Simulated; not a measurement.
**BaTe: properties at the relaxed cell**

One table from this session's results is given with a row withheld; the runs are named, their logs left out.

Program: an electronic-structure code. Level of theory: DFT PBE, scalar-relativistic, plane waves, PAW. These are calculated values, not measurements.

2 further runs of the same task are left out: 2 set aside as unsound or not needed.

**The starting structure**

Symmetry: Fm-3m, No. 225, cubic system. The conventional cell has a = 7.065 Å, b = 7.065 Å, c = 7.065 Å, α = 90.00°, β = 90.00°, γ = 90.00°. Ba (site symmetry m-3m) has 6 Te at 3.53 Å as nearest neighbours. Around Te (site symmetry m-3m) lie 6 Ba at 3.53 Å.

Structure file:

```cif
data_structure
_symmetry_space_group_name_H-M 'P 1'
_symmetry_Int_Tables_number 1
_cell_length_a 4.9954
_cell_length_b 4.9954
_cell_length_c 4.9954
_cell_angle_alpha 60.000
_cell_angle_beta 60.000
_cell_angle_gamma 60.000
_cell_volume 88.14
loop_
_atom_site_label
_atom_site_type_symbol
_atom_site_fract_x
_atom_site_fract_y
_atom_site_fract_z
_atom_site_occupancy
Ba1 Ba 0.00000 0.00000 0.00000 1
Te1 Te 0.50000 0.50000 0.50000 1
```

This cell was relaxed beforehand with the same method: volume 44.07 Å³/atom, gap on the mesh 1.66 eV.

Set-up of the first run:

input.yaml

```yaml
crystal:
  lattice:
    - [0.0, 3.5322558888, 3.5322558888]
    - [3.5322558888, 0.0, 3.5322558888]
    - [3.5322558888, 3.5322558888, 0.0]
  atoms:
    - { symbol: Ba, position: [0.0, 0.0, 0.0] }
    - { symbol: Te, position: [0.5, 0.5, 0.5] }
basis:
  ecutwfc: 420
kpoints:
  mp_grid: { grid: [8, 8, 8] }
  band_path:
    path:
      - [[0.0, 0.0, 0.0], [0.5, 0.0, 0.5], [0.625, 0.25, 0.625]]
      - [[0.375, 0.375, 0.75], [0.0, 0.0, 0.0], [0.5, 0.5, 0.5], [0.5, 0.25, 0.75], [0.5, 0.0, 0.5]]
    npoints: 14
hamiltonian:
  xc: pbe
scf:
  occupations: { method: gaussian, width: 0.02 }
  n_extra_bands: 6
output:
  forces: true
  stress: true
  eigenvalues: true
  populations: true
  dos: { projected: true, de: 0.02, nscf_kmesh: { grid: [12, 12, 12] } }
  bader: true
  write_density: true
  write_potential: true
  elf: true
  volumetric_format: npy
```

Command:

```
> dft run input.yaml --threads 1 --pin off --max-ram 2560MiB --backend cpu --events-out ev --progress --plain --runs-dir out
```

Among the steps run: Bands, states and charges; Seeking the band edges over the whole zone; Eigenvalues a small step from each edge; The cell as listed, for comparison; Volume × 0.97; Point at V/V0 = 1.03; Volume × 0.94; The cell scaled to 1.06 of its volume; Point at V/V0 = 0.91; Point at V/V0 = 1.10; Point at V/V0 = 0.88.

One of the session's tables, all rows but one given; the rest of the session is left out.

```
volume (Å³/atom)  energy above the lowest point (meV/atom)  pressure (GPa)  gap on the mesh (eV)
          38.783                                      71.2            4.83                  1.37
          40.105                                      37.7            3.32                  1.46
          41.427                                      15.8            2.03                  1.53
          42.749                                       3.7            0.93                  1.60
          44.071                                       0.0            0.00                  1.66
          45.394                                       3.4           -0.79                  1.71
          46.716                                         ?               ?                     ?
          48.478                                      33.2           -2.21                  1.81
```

**Question.** Estimate the row for volume (Å³/atom) = 46.716.

Worked estimate for «energy above the lowest point (meV/atom)». A straight line through the neighbours (45.394, 3.4) and (48.478, 33.2) gives 3.4 + (33.2 − 3.4) × (46.716 − 45.394) / (48.478 − 45.394) = 16.2; a parabola fitted to 3 rows on both sides gives 12.4.

The run gave: energy above the lowest point (meV/atom): 12.8; pressure (GPa): -1.47; gap on the mesh (eV): 1.75. In «energy above the lowest point (meV/atom)» the line misses by +3.4 and the parabola by -0.4.

Limits of these values: Absorption along x passes 10⁴ cm⁻¹ at 2.0 eV, beside a least direct gap of 2.01 eV on the SCF mesh; the indirect gap of 1.66 eV gives no absorption without phonons.

Time and hardware: 13 of the runs behind this (inputs of 2 atoms) took 3 to 58 s of wall time each (median 3.6 s), on one thread of Intel Xeon Platinum 8488C (Sapphire Rapids), where recorded. For example: PBE single point (9 runs), 3 to 20 s each; PBE cell relaxation, 6 s. Each time covers all that its run computed. Some hosts were shared, so the times are rough. The program was a development build.
